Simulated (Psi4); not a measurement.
**AlBNH4F (SMILES [NH2][AlH][BH]F) at HF/aug-cc-pVDZ**

What is the vertical ionisation energy of AlBNH4F at HF/aug-cc-pVDZ? 

The results are computed with Psi4 1.11.

## 1. The molecule

AlBNH4F: 8 atoms, total charge 0, spin state singlet. As SMILES, `[NH2][AlH][BH]F`. The coordinates come from a PBE0-D4/def2-TZVP relaxation. This is one conformer, not always the lowest.

Bond lengths: N1–Al2 1.770 Å, Al2–B3 2.169 Å, B3–F4 1.330 Å, N1–H5 1.008 Å, N1–H6 1.008 Å, Al2–H7 1.590 Å, B3–H8 1.208 Å. Angles: N1–Al2–B3 116.8°, Al2–B3–F4 118.5°, N1–Al2–H7 116.9°, B3–Al2–H7 126.3°, Al2–N1–H5 125.6°, Al2–N1–H6 124.3°, Al2–B3–H8 127.4°, F4–B3–H8 114.1°, H5–N1–H6 110.2°.

## 2. A single-point energy at HF/aug-cc-pVDZ

Contents of albfh4n.in:

```
memory 1600 mb

molecule {
  0 1
  N     -1.034900     1.238000     0.178100
  Al     0.358400     0.247200     0.637000
  B      0.824000    -1.438600    -0.645900
  F      0.022100    -1.693000    -1.675500
  H     -1.365500     2.050100     0.674400
  H     -1.614500     1.063500    -0.627700
  H      1.149400     0.679500     1.946200
  H      1.753200    -2.203800    -0.542400
  symmetry c1
}

set {
  basis aug-cc-pVDZ
  puream true
  scf_type pk
}

energy("scf")
print_variables()
```

Started as:

```
$ psi4 albfh4n.in albfh4n.out -n 1
```

albfh4n.out:

```text
[...]
  Running in c1 symmetry.
[...]
  Nuclear repulsion =  128.701780416363988
[...]
  Multiplicity = 1
[...]
  Nalpha       = 19
  Nbeta        = 19
[...]
    Number of basis functions: 132
[...]
   @RHF iter   1:  -422.74230362474418   -1.22458e+00   4.41779e-03 DIIS/ADIIS
[...]
   @RHF iter   8:  -422.89683588044056   -3.33060e-08   2.96631e-07 DIIS
[...]
    Orbital Energies [Eh]
    ---------------------
    Doubly Occupied:
       1A    -58.460737     2A    -26.310756     3A    -15.535017
       4A     -7.664853     5A     -4.877829     6A     -3.192874
       7A     -3.191242     8A     -3.189972     9A     -1.615995
      10A     -1.109714    11A     -0.783146    12A     -0.696055
      13A     -0.666720    14A     -0.639216    15A     -0.608312
      16A     -0.568497    17A     -0.463896    18A     -0.398746
      19A     -0.377052
[...]
  @RHF Final Energy:  -422.89683588044056
   => Energetics <=
    Nuclear Repulsion Energy =            128.7017804163639880
    One-Electron Energy =                -842.4959478150638006
    Two-Electron Energy =                 290.8973315182591932
    Total Energy =                       -422.8968358804405625
[...]
 Multipole Moments:
 ------------------------------------------------------------------------------------
     Multipole            Electronic (a.u.)      Nuclear  (a.u.)        Total (a.u.)
 ------------------------------------------------------------------------------------
 L = 1.  Multiply by 2.5417464519 to convert [e a0] to [Debye]
 Dipole X            :          1.1871696           -1.2650672           -0.0778976
 Dipole Y            :         -4.2711788            4.5014775            0.2302987
 Dipole Z            :         -3.0495110            3.1839499            0.1344389
 Magnitude           :                                                    0.2778117
[...]
```

It took 12 s on 1 thread of Intel Xeon at 2.60GHz (Ice Lake), shared host; peak memory 0.85 GiB.

## 3. The doublet cation

Contents of albfh4n.dat:

```
memory 1.6 GB

molecule geom {
  1 2
  N     -1.034900     1.238000     0.178100
  Al     0.358400     0.247200     0.637000
  B      0.824000    -1.438600    -0.645900
  F      0.022100    -1.693000    -1.675500
  H     -1.365500     2.050100     0.674400
  H     -1.614500     1.063500    -0.627700
  H      1.149400     0.679500     1.946200
  H      1.753200    -2.203800    -0.542400
  units angstrom
  symmetry c1
}

set globals {
  basis     aug-cc-pVDZ
  reference uhf
  puream    true
  scf_type  pk
  maxiter   100
}

e = energy('scf')
```

Started as:

```
$ psi4 -i albfh4n.dat -o albfh4n.out -n 1
```

albfh4n.out:

```text
[...]
  Running in c1 symmetry.
[...]
  Nuclear repulsion =  128.701780416363988
[...]
  Multiplicity = 2
[...]
  Nalpha       = 19
  Nbeta        = 18
[...]
    Number of basis functions: 132
[...]
   @UHF iter   1:  -422.38198874378475   -8.64263e-01   4.42904e-03 ADIIS/DIIS
[...]
   @UHF iter  10:  -422.56149087104774   -3.16436e-07   9.23118e-07 DIIS
[...]
   @S^2 Observed:                7.744190404E-01
[...]
    Orbital Energies [Eh]
    ---------------------
    Alpha Occupied:
       1A    -58.732753     2A    -26.578030     3A    -15.727985
       4A     -7.984789     5A     -5.146268     6A     -3.463863
       7A     -3.459593     8A     -3.456876     9A     -1.876093
      10A     -1.297048    11A     -1.051453    12A     -0.967804
      13A     -0.916719    14A     -0.897144    15A     -0.825025
      16A     -0.803389    17A     -0.721377    18A     -0.682517
      19A     -0.582874
    Alpha Virtual:
      20A     -0.206129    21A     -0.101086    22A     -0.091665
      23A     -0.079070    24A     -0.068857    25A     -0.063676
[...]
  @UHF Final Energy:  -422.56149087104774
   => Energetics <=
    Nuclear Repulsion Energy =            128.7017804163639880
    One-Electron Energy =                -833.1678609536243130
    Two-Electron Energy =                 281.9045896662125301
    Total Energy =                       -422.5614908710477380
  UHF NO Occupations:
  HONO-2 :   17  A 1.9970762
  HONO-1 :   18  A 1.9915715
  HONO-0 :   19  A 1.0000000
  LUNO+0 :   20  A 0.0084285
  LUNO+1 :   21  A 0.0029238
[...]
 Multipole Moments:
 ------------------------------------------------------------------------------------
     Multipole            Electronic (a.u.)      Nuclear  (a.u.)        Total (a.u.)
 ------------------------------------------------------------------------------------
 L = 1.  Multiply by 2.5417464519 to convert [e a0] to [Debye]
 Dipole X            :          2.1748679           -1.2650672            0.9098007
 Dipole Y            :         -4.8004336            4.5014775           -0.2989561
 Dipole Z            :         -2.5941111            3.1839499            0.5898388
 Magnitude           :                                                    1.1247319
[...]
```

Run time: 13 s. Hardware: 1 thread of Intel Xeon at 2.60GHz (Ice Lake), shared host; peak memory 0.85 GiB.

## 4. Results

At HF/aug-cc-pVDZ:

| quantity | value |
| --- | --- |
| singlet AlBNH4F: total energy | -422.89684 Eh |
| singlet AlBNH4F: dipole moment | 0.71 D |
| singlet AlBNH4F: HOMO energy | -10.26 eV |
| singlet AlBNH4F: LUMO energy | 0.50 eV |
| singlet AlBNH4F: HOMO–LUMO gap | 10.76 eV |
| doublet cation: total energy | -422.56149 Eh |
| doublet cation: HOMO energy (highest over α and β) | -15.86 eV |
| doublet cation: LUMO energy (lowest over α and β) | -8.06 eV |
| doublet cation: ⟨S²⟩ | 0.774 |
| vertical ionisation energy (to the doublet cation) | 9.125 eV |

The vertical ionisation energy comes to 9.13 eV (210 kcal/mol). −ε(HOMO) before ionisation, 10.26 eV, is 1.13 eV above this ionisation energy.
